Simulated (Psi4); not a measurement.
**SiH2O2F2 (SMILES O[Si](O)(F)F): revPBE/def2-SVP**

What is the energy change on altering one bond length of SiH2O2F2 at revPBE/def2-SVP? 

The results are computed with Psi4 1.11.

2 further runs of the same task are left out: 2 set aside as unsound or not needed.

## Step 1: Starting point

SiH2O2F2: 7 atoms, total charge 0, spin state singlet. SMILES: `O[Si](O)(F)F`. Geometry: relaxed at PBE0-D4/def2-TZVP. This is one conformer, not always the lowest.

Bond lengths: O1–Si2 1.609 Å, Si2–O3 1.609 Å, Si2–F4 1.583 Å, Si2–F5 1.583 Å, O1–H6 0.957 Å, O3–H7 0.957 Å. Angles: O1–Si2–O3 107.3°, O1–Si2–F4 112.2°, O1–Si2–F5 110.1°, O3–Si2–F4 110.1°, O3–Si2–F5 112.2°, F4–Si2–F5 104.9°, Si2–O1–H6 118.9°, Si2–O3–H7 118.9°.

## Step 2: Energy and gradient at revPBE/def2-SVP

input.dat reads:

```
memory 1600 MB

molecule m {
  0 1
  O     -1.123000     0.443800     0.890500
  Si    -0.011100    -0.018100    -0.177300
  O      1.321200    -0.386600     0.646700
  F     -0.483500    -1.262700    -1.033600
  F      0.238000     1.131800    -1.236100
  H     -1.829300     1.022300     0.602200
  H      1.948900    -0.998500     0.262000
  symmetry c1
}

set basis def2-SVP
set reference rks
set puream true
set e_convergence 1e-09
set d_convergence 1e-08
set scf_type pk
set dft_radial_points 99
set dft_spherical_points 590

energy_value, wavefunction = gradient('revpbe', return_wfn=True)
oeprop(wavefunction, 'LOWDIN_CHARGES', 'DIPOLE', 'QUADRUPOLE', title='REVPBE')
```

The run is started by

```bash
psi4 -i input.dat -o output.dat -n 1
```

output.dat:

```text
[...]
  Running in c1 symmetry.
[...]
  Nuclear repulsion =  270.470000707396764
[...]
  Multiplicity = 1
[...]
  Nalpha       = 25
  Nbeta        = 25
[...]
    Number of basis functions: 84
[...]
   @RKS iter   1:  -640.11073976086391   -2.94603e-02   1.23203e-02 ADIIS/DIIS
[...]
   @RKS iter  11:  -640.48922668332455   -1.37561e-11   3.15486e-09 DIIS
[...]
    Orbital Energies [Eh]
    ---------------------
    Doubly Occupied:
       1A    -65.515714     2A    -24.265535     3A    -24.265456
       4A    -18.785012     5A    -18.784969     6A     -5.147337
       7A     -3.557676     8A     -3.557643     9A     -3.555575
      10A     -1.082060    11A     -1.059199    12A     -0.932879
      13A     -0.916798    14A     -0.545297    15A     -0.469827
      16A     -0.463565    17A     -0.428171    18A     -0.393623
      19A     -0.383916    20A     -0.365702    21A     -0.352428
      22A     -0.326982    23A     -0.312711    24A     -0.295589
      25A     -0.288328
[...]
  @RKS Final Energy:  -640.48922668332455
   => Energetics <=
    Nuclear Repulsion Energy =            270.4700007073967640
    One-Electron Energy =               -1426.9500465170071948
    Two-Electron Energy =                 575.8022893033285072
    DFT Exchange-Correlation Energy =     -59.8114701770426436
    Empirical Dispersion Energy =           0.0000000000000000
    VV10 Nonlocal Energy =                  0.0000000000000000
    Total Energy =                       -640.4892266833245458
[...]
  -Total Gradient:
     Atom            X                  Y                   Z
    ------   -----------------  -----------------  -----------------
       1        0.010181033651    -0.000228551297    -0.023846767266
       2       -0.001122473163    -0.000468773840    -0.009808855272
       3       -0.015317996564    -0.002062137810    -0.020827971060
       4        0.011240854459     0.029502543649     0.020080120616
       5       -0.006007012929    -0.027288923511     0.024899898180
       6        0.009439869599    -0.007901026209     0.004115740452
       7       -0.008409132714     0.008447863818     0.005428542344
[...]
 Multipole Moments:
 ------------------------------------------------------------------------------------
     Multipole            Electronic (a.u.)      Nuclear  (a.u.)        Total (a.u.)
 ------------------------------------------------------------------------------------
 L = 1.  Multiply by 2.5417464519 to convert [e a0] to [Debye]
 Dipole X            :         -0.3567958            0.3447560           -0.0120398
 Dipole Y            :         -0.1512233            0.1460807           -0.0051426
 Dipole Z            :         -3.0631559            2.9592576           -0.1038983
 Magnitude           :                                                    0.1047199
 L = 2.  Multiply by 1.3450342976 to convert [e a0^2] to [Debye ang]
 Quadrupole XX       :       -140.2224502          120.7218820          -19.5005682
 Quadrupole XY       :          9.8155470          -14.2123480           -4.3968010
[...]
```

It took 9.3 s on 1 thread of AMD EPYC 9R45 (Zen 5), shared host; peak memory 1 GiB.

## Step 3: The distorted shape, same level

f2h2o2si.xyz reads:

```xyz
7
F2H2O2Si
O     -0.911137     0.270272     0.976979
Si     0.200763    -0.191628    -0.090821
O      1.533063    -0.560128     0.733179
F     -0.271637    -1.436228    -0.947121
F      0.449863     0.958272    -1.149621
H     -1.829300     1.022300     0.602200
H      2.160763    -1.172028     0.348479
```

f2h2o2si.py reads:

```python
import psi4

psi4.set_memory(1600000000)
psi4.set_num_threads(1)
psi4.core.set_output_file('run.log', False)

with open('f2h2o2si.xyz') as f:
    atoms = ''.join(f.readlines()[2:])
geom = psi4.geometry('0 1\n' + atoms + 'symmetry c1\nno_reorient\nno_com')

psi4.set_options({
    'puream': True,
    'e_convergence': 1e-09,
    'd_convergence': 1e-08,
    'scf_type': 'pk',
    'dft_radial_points': 99,
    'dft_spherical_points': 590,
})

E, wfn = psi4.gradient('revpbe/def2-SVP', molecule=geom, return_wfn=True)
psi4.oeprop(wfn, 'MULLIKEN_CHARGES', 'DIPOLE', 'LOWDIN_CHARGES')
print('gradient / Eh bohr^-1')
print(E.np.round(6))
print(f'energy = {wfn.energy():.10f} Eh')
```

The run is started by

```bash
python f2h2o2si.py
```

run.log, cut to the lines that bear on the results:

```text
[...]
  Running in c1 symmetry.
[...]
  Nuclear repulsion =  268.897854627139282
[...]
  Multiplicity = 1
[...]
  Nalpha       = 25
  Nbeta        = 25
[...]
    Number of basis functions: 84
[...]
   @RKS iter   1:  -640.04991159290284   -7.71679e-02   1.23739e-02 DIIS/ADIIS
[...]
   @RKS iter  13:  -640.44980550005039   -2.61480e-12   1.55864e-09 DIIS
[...]
  @RKS Final Energy:  -640.44980550005039
   => Energetics <=
    Nuclear Repulsion Energy =            268.8978546271392815
    One-Electron Energy =               -1424.1258243093257079
    Two-Electron Energy =                 574.4910564058044429
    DFT Exchange-Correlation Energy =     -59.7128922236682484
    Empirical Dispersion Energy =           0.0000000000000000
    VV10 Nonlocal Energy =                  0.0000000000000000
    Total Energy =                       -640.4498055000503882
[...]
  -Total Gradient:
     Atom            X                  Y                   Z
    ------   -----------------  -----------------  -----------------
       1        0.104235042631    -0.073889035048     0.002176724531
       2        0.001916465346    -0.003740465558    -0.004128681261
       3       -0.015680140807    -0.002559228533    -0.021553502287
       4        0.010608229802     0.030370655503     0.020697125819
       5       -0.007271934195    -0.027390890094     0.026083633802
       6       -0.085607544395     0.068227882325    -0.028571855924
       7       -0.008191363012     0.008958245514     0.005338963130
[...]
 Multipole Moments:
 ------------------------------------------------------------------------------------
     Multipole            Electronic (a.u.)      Nuclear  (a.u.)        Total (a.u.)
 ------------------------------------------------------------------------------------
 L = 1.  Multiply by 2.5417464519 to convert [e a0] to [Debye]
 Dipole X            :        -18.4877978           18.3711369           -0.1166608
 Dipole Y            :         17.9402118          -17.8635282            0.0766836
 Dipole Z            :         10.2898907          -10.4128237           -0.1229330
 Magnitude           :                                                    0.1860179
[...]
  Mulliken Charges: (a.u.)
   Center  Symbol    Alpha    Beta     Spin     Total
       1     O     4.21357  4.21357  0.00000 -0.42715
       2    SI     6.56737  6.56737  0.00000  0.86526
       3     O     4.15977  4.15977  0.00000 -0.31953
[...]
```

Standard output:

```text
gradient / Eh bohr^-1
[[ 0.104235 -0.073889  0.002177]
 [ 0.001916 -0.00374  -0.004129]
 [-0.01568  -0.002559 -0.021554]
 [ 0.010608  0.030371  0.020697]
 [-0.007272 -0.027391  0.026084]
 [-0.085608  0.068228 -0.028572]
 [-0.008191  0.008958  0.005339]]
energy = -640.4498055001 Eh
```

Wall time 10 s (1 thread of AMD EPYC 9R45 (Zen 5), shared host); peak memory 1 GiB.

## Step 4: What came out

At revPBE/def2-SVP:

| quantity | value |
| --- | --- |
| first shape: total energy | -640.48923 Eh |
| first shape: dipole moment | 0.27 D |
| first shape: HOMO energy | -7.85 eV |
| first shape: LUMO energy | -0.03 eV |
| first shape: HOMO–LUMO gap | 7.82 eV |
| first shape: largest force on an atom | 1.925 eV/Å |
| distorted shape: total energy | -640.44981 Eh |
| distorted shape: dipole moment | 0.47 D |
| distorted shape: HOMO energy | -7.60 eV |
| distorted shape: LUMO energy | -1.97 eV |
| distorted shape: HOMO–LUMO gap | 5.63 eV |
| distorted shape: largest force on an atom | 6.571 eV/Å |
| energy change with the O1–H6 bond stretched from 0.957 to 1.245 Å | 1.073 eV |

What this shows: With the O1–H6 bond stretched from 0.957 to 1.245 Å the energy rises by 1.07 eV (25 kcal/mol). The first shape isn't relaxed at this level, so the change isn't measured from a minimum. The largest force (first shape) is 1.92 eV/Å: the shape isn't a stationary point for this species at this level. Mulliken charges (distorted shape) run from -0.43 on O1 to +0.87 on Si2; they depend strongly on the basis.
